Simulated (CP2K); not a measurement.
# C2H4F2OSi (SMILES FC1CO[SiH]1F): PM3

What is the energy difference between two shapes of C2H4F2OSi at PM3? 

The calculation is run with CP2K 2026.2.

1 further run of the same task is left out (set aside as unsound or not needed).

### Step 1. Starting point

The species is C2H4F2OSi (10 atoms), meant as a singlet with charge 0. As SMILES, `FC1CO[SiH]1F`. Geometry: relaxed at GFN2-xTB.

Bond lengths: F1–C2 1.378 Å, C2–C3 1.532 Å, C3–O4 1.439 Å, C2–Si5 1.922 Å, O4–Si5 1.642 Å, Si5–F6 1.603 Å, C2–H7 1.091 Å, C3–H8 1.089 Å, C3–H9 1.090 Å, Si5–H10 1.440 Å. Some angles: F1–C2–C3 113.0°, F1–C2–Si5 118.4°, C3–C2–Si5 83.8°, C2–C3–O4 99.4°, C3–O4–Si5 97.8°, C2–Si5–O4 78.5°, C2–Si5–F6 116.2°, O4–Si5–F6 111.8°, F1–C2–H7 106.4°, C3–C2–H7 114.2°.

### Step 2. A single-point energy at PM3

Contents of job.inp:

```
&GLOBAL
   PROJECT job
   RUN_TYPE ENERGY
   PRINT_LEVEL MEDIUM
&END GLOBAL

&FORCE_EVAL
   METHOD QS
   &DFT
      &QS
         METHOD PM3
         EPS_DEFAULT 1.0E-10
         &SE
            &COULOMB
               CUTOFF [angstrom] 50
               RC_RANGE [angstrom] 0
            &END COULOMB
            &EXCHANGE
               CUTOFF [angstrom] 50
               RC_RANGE [angstrom] 0
            &END EXCHANGE
         &END SE
      &END QS
      &POISSON
         PERIODIC NONE
         POISSON_SOLVER ANALYTIC
      &END POISSON
      &SCF
         SCF_GUESS ATOMIC
         EPS_SCF 1.0E-06
         MAX_SCF 100
         ADDED_MOS 4
         &DIAGONALIZATION
            ALGORITHM STANDARD
         &END DIAGONALIZATION
         &MIXING
            METHOD DIRECT_P_MIXING
            ALPHA 0.4
         &END MIXING
      &END SCF
      &PRINT
         &MOMENTS
            PERIODIC F
            REFERENCE COM
            MAX_MOMENT 1
         &END MOMENTS
         &MO ON
            ENERGIES T
            OCCUPATION_NUMBERS T
            NDIGITS 6
            &EACH
               QS_SCF 0
            &END EACH
            ADD_LAST NUMERIC
         &END MO
         &HIRSHFELD OFF
         &END HIRSHFELD
      &END PRINT
   &END DFT
   # atoms, cell and kinds
   &SUBSYS
      # vacuum box
      &CELL
         ABC 18.5 19.4 19.2
         PERIODIC NONE
      &END CELL
      &COORD
         SCALED T
         F    0.56556486   0.52684356   0.58216693
         C    0.50460703   0.51555644   0.54256432
         C    0.50325081   0.44404665   0.50876849
         O    0.49498216   0.46405077   0.43705964
         Si   0.50410108   0.54756727   0.44781484
         F    0.43338919   0.58875902   0.42338151
         H    0.45846108   0.52614510   0.57631953
         H    0.45811405   0.41124098   0.52381432
         H    0.55419514   0.41664923   0.51554557
         H    0.56661081   0.58033943   0.41783307
      &END COORD
   &END SUBSYS
&END FORCE_EVAL
```

Launch:

```console
$ OMP_NUM_THREADS=1 cp2k.psmp job.inp > job.out
```

The log of the run:

```text
CP2K| version string:                                       CP2K version 2026.2
[...]
 GLOBAL| Method name                                                        CP2K
[...]
 GLOBAL| Run type                                                         ENERGY
[...]
                             - Atoms:                                         10
[...]
                             - Spherical basis functions:                     28
[...]
 Number of electrons:                                                         36
[...]
     1 P_Mix/Diag. 0.40E+00    0.0     0.72119945       -50.2091535174 -5.02E+01
[...]
    16 DIIS/Diag.  0.14E-06    0.0     0.00000030       -56.8753377760 -1.61E-11
  *** SCF run converged in    16 steps ***
  Core-core repulsion energy [eV]:                           2882.73774585108004
  Core Hamiltonian energy [eV]:                             -2593.28256913296855
  Two-electron integral energy [eV]:                        -3674.22364982208501
  Electronic energy [eV]:                                   -4430.39439404401128
  Total energy [eV]:                                        -1547.65664819293102
  Atomic reference energy [eV]:                              1539.69753748720268
  Heat of formation [kcal/mol]:                              -183.54146767078240
[...]
 SE_DIPOLE| Moment [Debye]         -0.02500155      -0.38091504      -0.17688992
 SE_DIPOLE| Derivative [a.u.]       0.00000000       0.00000000       0.00000000
 ENERGY| Total FORCE_EVAL ( QS ) energy [hartree]            -56.875337775959508
[...]
```

Run time: 0.48 s. Hardware: 1 thread of Arm Neoverse N1, shared host; peak memory 0.14 GiB.

### Step 3. The distorted shape

Contents of gas.inp:

```
&GLOBAL
  PROJECT gas
  RUN_TYPE ENERGY
  PRINT_LEVEL MEDIUM
&END GLOBAL

&FORCE_EVAL
  METHOD QUICKSTEP
  &DFT
    CHARGE 0
    MULTIPLICITY 1
    &QS
      METHOD PM3
      EPS_DEFAULT 1.0E-10
      &SE
        &COULOMB
          CUTOFF [angstrom] 50
          RC_RANGE [angstrom] 0
        &END COULOMB
        &EXCHANGE
          CUTOFF [angstrom] 50
          RC_RANGE [angstrom] 0
        &END EXCHANGE
      &END SE
    &END QS
    &POISSON
      PERIODIC NONE
      POISSON_SOLVER ANALYTIC
    &END POISSON
    &SCF
      SCF_GUESS ATOMIC
      EPS_SCF 1.0E-06
      MAX_SCF 100
      ADDED_MOS 4
      &DIAGONALIZATION
        ALGORITHM STANDARD
      &END DIAGONALIZATION
      &MIXING
        METHOD DIRECT_P_MIXING
        ALPHA 0.4
      &END MIXING
    &END SCF
    &PRINT
      &MOMENTS
        PERIODIC F
        REFERENCE COM
        MAX_MOMENT 1
      &END MOMENTS
      &MO ON
        ENERGIES T
        OCCUPATION_NUMBERS T
        NDIGITS 6
        &EACH
          QS_SCF 0
        &END EACH
        ADD_LAST NUMERIC
      &END MO
      &HIRSHFELD OFF
      &END HIRSHFELD
    &END PRINT
  &END DFT
  &SUBSYS
    &CELL
      ABC [angstrom] 18.5 19.4 19.2
      PERIODIC NONE
    &END CELL
    &COORD
      SCALED T
      F    0.56556486   0.52684356   0.58216693
      C    0.50470822   0.50915505   0.56151193
      C    0.50325081   0.44404665   0.50876849
      O    0.49498216   0.46405077   0.43705964
      Si   0.50410108   0.54756727   0.44781484
      F    0.43338919   0.58875902   0.42338151
      H    0.45846108   0.52614510   0.57631953
      H    0.45811405   0.41124098   0.52381432
      H    0.55419514   0.41664923   0.51554557
      H    0.56661081   0.58033943   0.41783307
    &END COORD
  &END SUBSYS
&END FORCE_EVAL
```

Launch:

```console
$ OMP_NUM_THREADS=1 cp2k.psmp gas.inp > gas.out
```

The log of the run:

```text
CP2K| version string:                                       CP2K version 2026.2
[...]
 GLOBAL| Method name                                                        CP2K
[...]
 GLOBAL| Run type                                                         ENERGY
[...]
                             - Atoms:                                         10
[...]
                             - Spherical basis functions:                     28
[...]
 Number of electrons:                                                         36
[...]
     1 P_Mix/Diag. 0.40E+00    0.0     0.72861634       -50.0915968528 -5.01E+01
[...]
    17 DIIS/Diag.  0.18E-06    0.0     0.00000032       -56.8059237735 -6.15E-12
  *** SCF run converged in    17 steps ***
  Core-core repulsion energy [eV]:                           2862.53500080247159
  Core Hamiltonian energy [eV]:                             -2587.16561619556933
  Two-electron integral energy [eV]:                        -3642.27436346693548
  Electronic energy [eV]:                                   -4408.30279792903730
  Total energy [eV]:                                        -1545.76779712656548
  Atomic reference energy [eV]:                              1539.69753748720268
  Heat of formation [kcal/mol]:                              -139.98352385643673
[...]
 SE_DIPOLE| Moment [Debye]         -0.19193578      -0.16431040      -0.92897749
 SE_DIPOLE| Derivative [a.u.]       0.00000000       0.00000000       0.00000000
 ENERGY| Total FORCE_EVAL ( QS ) energy [hartree]            -56.805923773484565
[...]
```

Wall time 0.49 s (1 thread of Arm Neoverse N1, shared host); peak memory 0.14 GiB.

### Step 4. Summary of results

At PM3:

```
                              quantity            value
             first shape: total energy     -56.87534 Eh
            first shape: dipole moment           0.42 D
              first shape: HOMO energy        -10.13 eV
              first shape: LUMO energy         -0.04 eV
            first shape: HOMO–LUMO gap         10.09 eV
        first shape: heat of formation  -183.5 kcal/mol
         distorted shape: total energy     -56.80592 Eh
        distorted shape: dipole moment           0.96 D
          distorted shape: HOMO energy         -8.49 eV
          distorted shape: LUMO energy         -0.69 eV
        distorted shape: HOMO–LUMO gap          7.80 eV
    distorted shape: heat of formation  -140.0 kcal/mol
energy change with the atoms displaced         1.889 eV
```

In words: With the atoms displaced the energy rises by 1.89 eV (182 kJ/mol). The first shape isn't relaxed at this level, so the change isn't measured from a minimum.
